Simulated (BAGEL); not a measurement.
# GeCNClF (SMILES N#[C][Ge]([F])[Cl]): UHF/cc-pVDZ (density fitting with qzvpp-jkfit)

What is the vertical ionisation energy of GeCNClF at UHF/cc-pVDZ (density fitting with qzvpp-jkfit)? 

Program for the calculation: BAGEL 1.2.2.

7 further runs of the same task are left out: 6 that didn't finish, 1 set aside as unsound or not needed.

**1. Starting point**

The species is GeCNClF (5 atoms), meant as a doublet with charge 0. SMILES: `N#[C][Ge]([F])[Cl]`. The coordinates come from a PBE0-D4/def2-TZVP relaxation.

Bond lengths: N1–C2 1.153 Å, C2–Ge3 1.929 Å, Ge3–F4 1.725 Å, Ge3–Cl5 2.128 Å. Angles: N1–C2–Ge3 173.2°, C2–Ge3–F4 104.9°, C2–Ge3–Cl5 108.6°, F4–Ge3–Cl5 108.1°.

**2. The energy at UHF/cc-pVDZ (density fitting with qzvpp-jkfit)**

Contents of input.json:

```json
{ "bagel" : [

{
  "title" : "molecule",
  "basis" : "cc-pvdz.json",
  "df_basis" : "qzvpp-jkfit",
  "angstrom" : "true",
  "geometry" : [
    { "atom" : "N", "xyz" : [    1.169800,   -1.332900,    1.557000 ] },
    { "atom" : "C", "xyz" : [    0.647700,   -0.755000,    0.707300 ] },
    { "atom" : "Ge", "xyz" : [   -0.063200,    0.127200,   -0.853400 ] },
    { "atom" : "F", "xyz" : [   -1.722100,   -0.343000,   -0.913400 ] },
    { "atom" : "Cl", "xyz" : [    0.017500,    2.230100,   -0.539000 ] }
  ]
},
{ "title" : "uhf", "nopen" : 1 },
{ "title" : "print", "file" : "orbitals.molden", "orbitals" : "true" }

]}
```

The basis set cc-pVDZ is read from a file made from the Basis Set Exchange's data (not shown).

The run is started by

```console
BAGEL_NUM_THREADS=1 BAGEL input.json > input.out
```

What it wrote, cut to the lines that bear on the results:

```text
* using 1 threads per process

  ===============================================================
  ===============================================================

  *** Geometry ***

  { "atom" : "N", "xyz" : [      2.210602,     -2.518816,      2.942304 ] },
  { "atom" : "C", "xyz" : [      1.223976,     -1.426743,      1.336603 ] },
  { "atom" : "Ge", "xyz" : [     -0.119431,      0.240373,     -1.612692 ] },
  { "atom" : "F", "xyz" : [     -3.254297,     -0.648176,     -1.726076 ] },
  { "atom" : "Cl", "xyz" : [      0.033070,      4.214278,     -1.018562 ] },

  Number of auxiliary basis functions:      623

  Since a DF basis is specified, we compute 2- and 3-index integrals:
    o Being stored without compression. Storage requirement is 0.038 GB

  Number of basis functions:       87
  Number of electrons      :       71

    * METHOD: MOLECULE                             0.45

  *** Open-shell HF ***

  === Nuclear Repulsion ===
   409.3918106129

      * DIIS with orbital gradients will be used.

  === UHF iteration (cc-pvdz.json) ===
      0      -2726.30642498          0.03912851           0.37
      1      -2726.42383354          0.03762299           0.36
      2      -2726.47446433          0.03263827           0.31
      3      -2726.64371894          0.00263762           0.36
      4      -2726.64558344          0.00109776           0.38
      5      -2726.64610557          0.00028080           0.35
      6      -2726.64619012          0.00010173           0.38
      7      -2726.64621184          0.00004393           0.38
      8      -2726.64622300          0.00002314           0.30
      9      -2726.64622721          0.00001548           0.39
     10      -2726.64622987          0.00000802           0.39
     11      -2726.64623192          0.00000602           0.33
     12      -2726.64623367          0.00000497           0.35
     13      -2726.64623547          0.00000427           0.37
     14      -2726.64623732          0.00000358           0.34
     15      -2726.64623973          0.00000251           0.32
     16      -2726.64624019          0.00000194           0.37
     17      -2726.64624074          0.00000129           0.36
     18      -2726.64624116          0.00000107           0.31
     19      -2726.64624154          0.00000094           0.37
     20      -2726.64624192          0.00000088           0.37
     21      -2726.64624222          0.00000085           0.30
     22      -2726.64624242          0.00000085           0.37
     23      -2726.64624251          0.00000085           0.37
     24      -2726.64624250          0.00000085           0.30
     25      -2726.64624255          0.00000085           0.37
     26      -2726.64624278          0.00000081           0.37
[... 22 lines of this table left out ...]
     49      -2726.64624419          0.00000017           0.30
     50      -2726.64624419          0.00000015           0.37
     51      -2726.64624422          0.00000013           0.37
     52      -2726.64624425          0.00000009           0.30
     53      -2726.64624426          0.00000007           0.37
     54      -2726.64624427          0.00000005           0.37
     55      -2726.64624427          0.00000003           0.31
     56      -2726.64624427          0.00000002           0.36
     57      -2726.64624427          0.00000002           0.37
     58      -2726.64624427          0.00000001           0.33
     59      -2726.64624427          0.00000001           0.35
     60      -2726.64624427          0.00000001           0.37
     61      -2726.64624427          0.00000001           0.35
    * SCF iteration converged.

    * S^2 (UHF) is 0.7583

    * Permanent dipole moment:
           (   -0.308394,    -0.273527,     1.097736) a.u.

    * METHOD: UHF                                 22.01

    * METHOD: PRINT                                0.01

  ===============================================================
```

It took 23 s on 1 thread of Arm Neoverse V2, shared host; peak memory 0.17 GiB.

**3. The singlet cation, same level**

Contents of calc.json:

```json
{ "bagel" : [

{
  "title" : "molecule",
  "basis" : "cc-pvdz.json",
  "df_basis" : "qzvpp-jkfit",
  "angstrom" : "true",
  "geometry" : [
    { "atom" : "N", "xyz" : [       1.169800,      -1.332900,       1.557000 ] },
    { "atom" : "C", "xyz" : [       0.647700,      -0.755000,       0.707300 ] },
    { "atom" : "Ge", "xyz" : [      -0.063200,       0.127200,      -0.853400 ] },
    { "atom" : "F", "xyz" : [      -1.722100,      -0.343000,      -0.913400 ] },
    { "atom" : "Cl", "xyz" : [       0.017500,       2.230100,      -0.539000 ] }
  ]
},

{
  "title" : "hf",
  "charge" : 1
},

{
  "title" : "print",
  "file" : "orbitals.molden",
  "orbitals" : "true"
}

]}
```

The basis set cc-pVDZ is read from a file made from the Basis Set Exchange's data (not shown).

The run is started by

```console
BAGEL_NUM_THREADS=1 BAGEL calc.json > calc.out
```

What it wrote:

```text
* using 1 threads per process

  ===============================================================
  ===============================================================

  *** Geometry ***

  { "atom" : "N", "xyz" : [      2.210602,     -2.518816,      2.942304 ] },
  { "atom" : "C", "xyz" : [      1.223976,     -1.426743,      1.336603 ] },
  { "atom" : "Ge", "xyz" : [     -0.119431,      0.240373,     -1.612692 ] },
  { "atom" : "F", "xyz" : [     -3.254297,     -0.648176,     -1.726076 ] },
  { "atom" : "Cl", "xyz" : [      0.033070,      4.214278,     -1.018562 ] },

  Number of auxiliary basis functions:      623

  Since a DF basis is specified, we compute 2- and 3-index integrals:
    o Being stored without compression. Storage requirement is 0.038 GB

  Number of basis functions:       87
  Number of electrons      :       71

    * METHOD: MOLECULE                             0.43

  *** RHF ***

  === Nuclear Repulsion ===
   409.3918106129

      * DIIS with orbital gradients will be used.

  === RHF iteration (cc-pvdz.json) ===
      0      -2725.85606827          0.02351539           0.18
      1      -2725.85412635          0.02669585           0.18
      2      -2726.24852426          0.00254036           0.18
      3      -2726.25520322          0.00131946           0.17
      4      -2726.25753161          0.00042169           0.12
      5      -2726.25786568          0.00014951           0.17
      6      -2726.25790871          0.00007879           0.18
      7      -2726.25792424          0.00003622           0.18
      8      -2726.25792655          0.00002461           0.18
      9      -2726.25792749          0.00001191           0.18
     10      -2726.25792778          0.00000687           0.13
     11      -2726.25792785          0.00000393           0.15
     12      -2726.25792788          0.00000185           0.18
     13      -2726.25792789          0.00000097           0.18
     14      -2726.25792789          0.00000061           0.18
     15      -2726.25792789          0.00000030           0.18
     16      -2726.25792789          0.00000015           0.16
     17      -2726.25792789          0.00000011           0.14
     18      -2726.25792789          0.00000006           0.18
     19      -2726.25792789          0.00000004           0.18
     20      -2726.25792789          0.00000002           0.15
     21      -2726.25792789          0.00000002           0.12
     22      -2726.25792789          0.00000001           0.15
    * SCF iteration converged.

    * Permanent dipole moment:
           (   -0.798446,    -0.137349,     1.550302) a.u.

    * METHOD: HF                                   4.09

    * METHOD: PRINT                                0.01

  ===============================================================
```

It took 4.8 s on 1 thread of Arm Neoverse V2, shared host; peak memory 0.17 GiB.

**4. Outcome**

Level: UHF/cc-pVDZ (density fitting with qzvpp-jkfit).

| quantity | value |
| --- | --- |
| doublet GeCNClF: total energy | -2726.64624 Eh |
| doublet GeCNClF: dipole moment | 2.98 D |
| doublet GeCNClF: ⟨S²⟩ | 0.758 |
| singlet cation: total energy | -2726.25793 Eh |
| singlet cation: HOMO energy | -19.10 eV |
| singlet cation: LUMO energy | -9.55 eV |
| singlet cation: HOMO–LUMO gap | 9.55 eV |
| vertical ionisation energy (to the singlet cation) | 10.567 eV |

What this shows: Removing an electron at fixed nuclei costs 10.57 eV (244 kcal/mol). Only the singlet of the ionised species was computed; a triplet could lie lower.
